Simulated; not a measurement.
GdO:

```xyz
2
Lattice="3.1133 0.0000 0.0000 -1.5566 2.6962 0.0000 0.0000 0.0000 3.0384" Properties=species:S:1:pos:R:3 pbc="T T T"
Gd    0.0000    0.0000    0.0000
O     1.5566    0.8987    1.5192
```

The cell comes from a database or a generator and needn't be the stable form of this composition.

| Quantity | Value |
| --- | --- |
| Program | unnamed code |
| Task | relaxation of cell and atoms |
| Functional | HSE03 |
| Potentials or basis | built-in PAW |
| Cutoff | 420 eV (not typed: the program's choice for these potentials) |
| k mesh | 5 × 5 × 5 |
| Occupations | fermi-dirac, width 0.05 eV |
| Spin | collinear spin, ferromagnetic start |
| Starting moments | [7.0, 0.0] μB |

At the start: volume 12.75 Å³/atom.

Q: How do energy, volume and symmetry change on relaxing?

A: It ends after 10 steps and the volume is 15.29 Å³/atom (+19.9 %); space group P-6m2 (No. 187, to 0.05 Å); moment 7.98 μB per cell.

The path:
```csv
step,energy change (eV),largest force (eV/Å),volume (Å³)
1,0.0000,0.0000,25.50
2,-0.3935,0.0000,29.13
3,-0.4071,0.0000,30.12
4,-0.4109,0.0000,30.36
5,-0.4121,0.0000,30.21
6,-0.4121,0.0000,30.22
7,-0.4418,0.0000,30.22
8,-0.4429,0.0000,30.53
9,-0.4428,0.0000,30.57
10,-0.4435,0.0000,30.57
```

Final structure:
```
Gd O
1.0
     3.31750    0.00000    0.00000
    -1.65875    2.87304    0.00000
     0.00000    0.00000    3.20776
Gd O
1 1
Direct
  0.00000 0.00000 0.00000
  0.66667 0.33333 0.50000
```

Caveat: the k mesh is coarse (spacing up to 0.47 Å⁻¹), so the values aren't converged, least of all with exact exchange; the magnetic or orbital state may not be the lowest; the electronic state changed during the relaxation; the volume moved by over 15 %; the plane-wave basis is chosen anew once the cell has moved, so the energies of steps on either side of that aren't comparable; the pressure holds a Pulay correction of +0.3 GPa for the finite cutoff; a cell with one magnetic atom can't hold antiferromagnetic order, which such compounds often take; the PAW data sets come from PBE, with cores solved anew for the run's functional, which leaves a small shift of forces and pressure.

A run of the HSE03 cell relaxation behind this (2 atoms in its input) took 4.2 min of wall time on 2 threads of Arm Neoverse V2, with a peak memory of 0.81 GiB. Launch command: `dft run input.yaml --threads 2 --pin off --max-ram 5632MiB --backend cpu --events-out ev --progress --plain --runs-dir out`. The host was shared, so the time is rough. The program was a development build.
